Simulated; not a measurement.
# interstitial Ti in Si: molecular dynamics, part 3 of 3

Purpose: to see whether the interstitial stays in its void or moves on. The start is relaxed first. Runs: 160 steps of 2 fs at constant energy, with velocities drawn for 2400 K; 280 steps of 2 fs at constant energy, with velocities drawn for 1680 K. The host cell (diamond) has 16 atoms; the extra atom is the last.

DFT PBE, plane waves, PAW, scalar-relativistic, no spin polarisation.

**11. Snapshots as a file**

Positions (Å) and forces (eV/Å):

```xyz
17
Lattice="0.000 5.430 5.430 5.430 0.000 5.430 5.430 5.430 0.000" Properties=species:S:1:pos:R:3:forces:R:3 pbc="T T T" time_fs=94.0 T=910 dE=1.5985
Si   -0.117    0.298   -0.217    0.822   -1.092    1.825
Si    1.654    1.106    1.260   -0.361    0.294   -0.818
Si    3.395    2.616    0.457   -1.352   -1.414   -1.046
Si    3.950    4.447    1.486    0.989    1.763    0.720
Si    2.466   -0.509    2.716    2.643    0.819   -0.837
Si    4.187    1.233    3.537   -1.901    0.649   -0.338
Si    5.499    3.029    2.687   -0.227   -0.512   -0.456
Si    6.754    4.011    4.442    0.126   -1.298   -0.846
Si    0.121    2.136    2.651    0.475    2.112   -1.190
Si    0.986    3.985    4.096    0.091   -1.063    0.220
Si    2.046    5.851    3.278    0.772   -0.155   -0.226
Si    4.080    6.771    4.025   -1.746   -0.231    0.901
Si    2.756    2.718    5.123    0.218   -0.688   -2.021
Si    4.120    3.872    6.435    0.475    0.908    1.953
Si    5.518    5.713    5.390    0.014    0.191    1.218
Si    7.108    7.083    6.804   -2.006   -0.388    0.122
Ti    6.691    4.057    6.860    0.968    0.104    0.817
17
Lattice="0.000 5.430 5.430 5.430 0.000 5.430 5.430 5.430 0.000" Properties=species:S:1:pos:R:3:forces:R:3 pbc="T T T" time_fs=186.0 T=1599 dE=0.1672
Si    0.129   -0.066    0.046   -1.422    0.646   -0.156
Si    1.509    1.258    1.274    1.611    0.109   -0.659
Si    3.265    2.949   -0.086    0.462   -0.928    0.226
Si    3.980    4.844    1.854    0.066   -0.503   -0.472
Si    2.940   -0.043    2.650   -0.698    1.375    1.240
Si    4.085    1.422    4.236    1.023   -0.534   -1.080
Si    5.297    3.047    2.765   -1.466   -1.198   -0.199
Si    7.070    3.839    3.854    0.662    0.636    0.566
Si    0.075    2.550    2.480   -1.551   -0.566    0.899
Si    1.089    3.722    4.178    0.997   -0.814    0.941
Si    1.997    5.643    3.329    0.193    0.754   -1.381
Si    4.077    6.665    3.869    0.101   -0.344   -0.188
Si    2.742    2.527    5.719   -1.837   -0.306   -1.061
Si    4.042    4.050    6.690    1.731   -0.070   -0.366
Si    5.463    5.174    5.094   -0.455    0.878   -0.165
Si    6.269    6.899    6.644    0.758   -0.465    0.770
Ti    6.981    3.987    6.612   -0.175    1.331    1.085
17
Lattice="0.000 5.430 5.430 5.430 0.000 5.430 5.430 5.430 0.000" Properties=species:S:1:pos:R:3:forces:R:3 pbc="T T T" time_fs=280.0 T=1063 dE=1.2820
Si    0.122   -0.057    0.337   -1.087   -0.636   -1.402
Si    1.616    1.490    0.981    0.918    0.470    1.372
Si    3.219    2.993   -0.362   -0.296   -0.668    0.791
Si    4.047    3.982    1.556    0.288    0.684    0.873
Si    3.143    0.378    2.587   -2.276    1.985    1.348
Si    4.092    1.433    4.486    0.244   -0.406    0.504
Si    5.521    2.656    3.055   -2.214   -1.369   -1.501
Si    7.143    3.947    3.626    1.592    2.513    0.580
Si   -0.030    2.770    2.716   -1.021   -1.529   -0.131
Si    1.236    3.796    4.265    0.235    1.891    0.402
Si    2.191    5.681    2.804    1.392    0.642    0.934
Si    4.205    6.678    3.914   -0.977   -1.277   -0.169
Si    2.502    2.692    5.889    0.215   -1.036   -1.689
Si    3.854    4.175    6.888    2.513   -1.641   -1.087
Si    5.410    4.949    5.043   -0.815    0.851   -0.447
Si    6.106    6.823    6.483    0.115   -0.371    1.182
Ti    6.778    4.043    6.803    1.173   -0.102   -1.561
17
Lattice="0.000 5.430 5.430 5.430 0.000 5.430 5.430 5.430 0.000" Properties=species:S:1:pos:R:3:forces:R:3 pbc="T T T" time_fs=374.0 T=1615 dE=0.1373
Si   -0.092   -0.186   -0.022    0.830    1.174    0.132
Si    1.311    1.277    1.413   -0.965   -0.958    0.390
Si    2.783    2.572    0.242   -0.033    0.210   -0.409
Si    4.241    3.855    1.498   -0.298    0.963    0.438
Si    2.881   -0.041    2.623   -0.748    0.223    1.058
Si    4.203    1.366    4.047   -1.469   -0.298    0.467
Si    5.714    2.586    2.844   -0.509   -0.013   -0.644
Si    6.944    3.950    4.146    0.329    1.716    0.069
Si    0.004    2.723    3.000    0.316   -0.343   -0.995
Si    1.478    4.348    3.833   -1.094    1.051    0.753
Si    2.890    5.753    2.588   -0.855   -1.324   -2.276
Si    3.945    6.865    4.127    0.647    0.343    0.395
Si    2.455    2.972    5.230    2.635   -1.237   -0.991
Si    3.906    3.720    6.824    0.861    0.879   -0.064
Si    5.188    5.558    5.481    0.494   -1.119    0.151
Si    6.791    6.981    6.474   -0.869   -1.575    1.548
Ti    6.623    4.092    6.757    0.728    0.307   -0.023
17
Lattice="0.000 5.430 5.430 5.430 0.000 5.430 5.430 5.430 0.000" Properties=species:S:1:pos:R:3:forces:R:3 pbc="T T T" time_fs=466.0 T=792 dE=1.8432
Si   -0.017    0.067   -0.373   -1.292    1.332    1.898
Si    1.182    1.225    1.766   -2.120   -0.880    0.083
Si    2.618    2.228    0.436   -0.903    1.845    0.684
Si    4.155    3.917    0.982    0.919    0.837   -0.168
Si    2.216   -0.529    2.896    1.796    0.577   -0.412
Si    4.082    1.183    3.429   -0.796    0.377    1.189
Si    5.598    2.829    2.446   -1.054   -0.507    1.008
Si    6.247    3.829    4.489    0.899   -0.416   -0.639
Si   -0.134    2.869    3.075    1.044   -0.702    0.475
Si    1.572    4.432    4.051    1.858   -1.428   -0.890
Si    3.336    5.662    2.405   -0.582   -0.152   -0.505
Si    3.683    6.857    4.246    2.452   -0.191   -1.485
Si    2.928    2.830    5.265    0.630   -0.164   -1.460
Si    4.180    3.968    6.893   -1.461    1.022   -0.470
Si    5.236    5.632    5.490    0.284    0.165    0.863
Si    7.022    6.994    6.631    0.185   -0.948   -0.255
Ti    7.055    4.273    6.886   -1.857   -0.768    0.085
17
Lattice="0.000 5.430 5.430 5.430 0.000 5.430 5.430 5.430 0.000" Properties=species:S:1:pos:R:3:forces:R:3 pbc="T T T" time_fs=560.0 T=843 dE=1.7401
Si    0.505    0.137   -0.283   -2.949    1.329    1.561
Si    0.472    1.194    1.902    0.006    0.484   -1.319
Si    2.397    2.352   -0.250   -0.929    0.261    1.166
Si    4.030    4.024    0.920    0.778   -0.802   -0.547
Si    2.250    0.036    2.670    2.262    0.100    0.978
Si    4.075    1.251    4.070   -0.241    0.120   -0.809
Si    5.317    2.559    2.397   -3.343    0.521    0.587
Si    6.535    3.795    3.780    1.108    0.499    1.184
Si   -0.263    3.150    3.253    1.739    1.001    0.047
Si    2.041    4.508    4.092   -0.487   -3.274    0.360
Si    3.254    5.467    2.579    0.641    1.477   -1.485
Si    4.200    6.829    4.254   -0.127   -0.589   -0.190
Si    2.934    2.789    5.494    0.081   -0.054    0.760
Si    4.103    4.357    7.031   -1.217   -0.513   -1.230
Si    5.537    5.302    5.314    0.054    0.682    0.648
Si    6.894    6.830    6.972    2.493   -1.536   -2.233
Ti    6.835    3.929    6.845    0.130    0.295    0.522
```

On run 2: The temperature starts at 1680 K and averages 1260 K in the second half, where it ranges from 769 to 1665 K. The total energy strays from its start by at most 0.56 meV/atom, 0.4 % of the mean kinetic energy, so a step of 2 fs is short enough over this time. The farthest move is 1.04 Å against a mean nearest distance of 2.2 Å: a large displacement, and the run is too short to tell whether atoms leave their places. The interstitial Ti17 strays up to 0.56 Å from where this run began and ends 0.42 Å from it (the host's drift taken out), so it has kept its site.

**12. Outcome**

What follows sums up all 3 parts.

| quantity | value |
| --- | --- |
| relaxation of the start | 2 moves, 0.393 eV lower |
| run 1: length | 160 steps of 2 fs |
| run 1: temperature, first and last step | 2400 and 1303 K |
| run 1: temperature, second half | mean 1117 K, from 931 to 1308 K |
| run 1: potential energy, second half | +157 meV/atom from this run's first step |
| run 1: largest change of the total energy | 1.31 meV/atom |
| run 1: mean square displacement, second half | Si 0.102, Ti 0.042 Å² |
| run 2: length | 280 steps of 2 fs |
| run 2: temperature, first and last step | 1680 and 843 K |
| run 2: temperature, second half | mean 1260 K, from 769 to 1665 K |
| run 2: potential energy, second half | +51 meV/atom from this run's first step |
| run 2: largest change of the total energy | 0.56 meV/atom |
| run 2: mean square displacement, second half | Si 0.246, Ti 0.107 Å² |

In words: Mean temperatures of the second halves: 1117 K, 1260 K. In the last run: the interstitial Ti17 strays up to 0.56 Å from where this run began and ends 0.42 Å from it (the host's drift taken out), so it has kept its site. A run of 560 fs with 17 atoms shows the motion but fixes no equilibrium value.

Wall-clock times with 17 atoms in the input: PBE relaxation, 32 s; PBE dynamics run (2 runs), 15 to 26 min each. They ran on one thread of Arm Neoverse V1. Launch command: `dft run input.yaml --threads 1 --pin off --max-ram 3072MiB --backend cpu --events-out ev --progress --plain --runs-dir out`. The times give a sense of scale, and aren't a controlled comparison. The machines were shared, and the program was a development build.
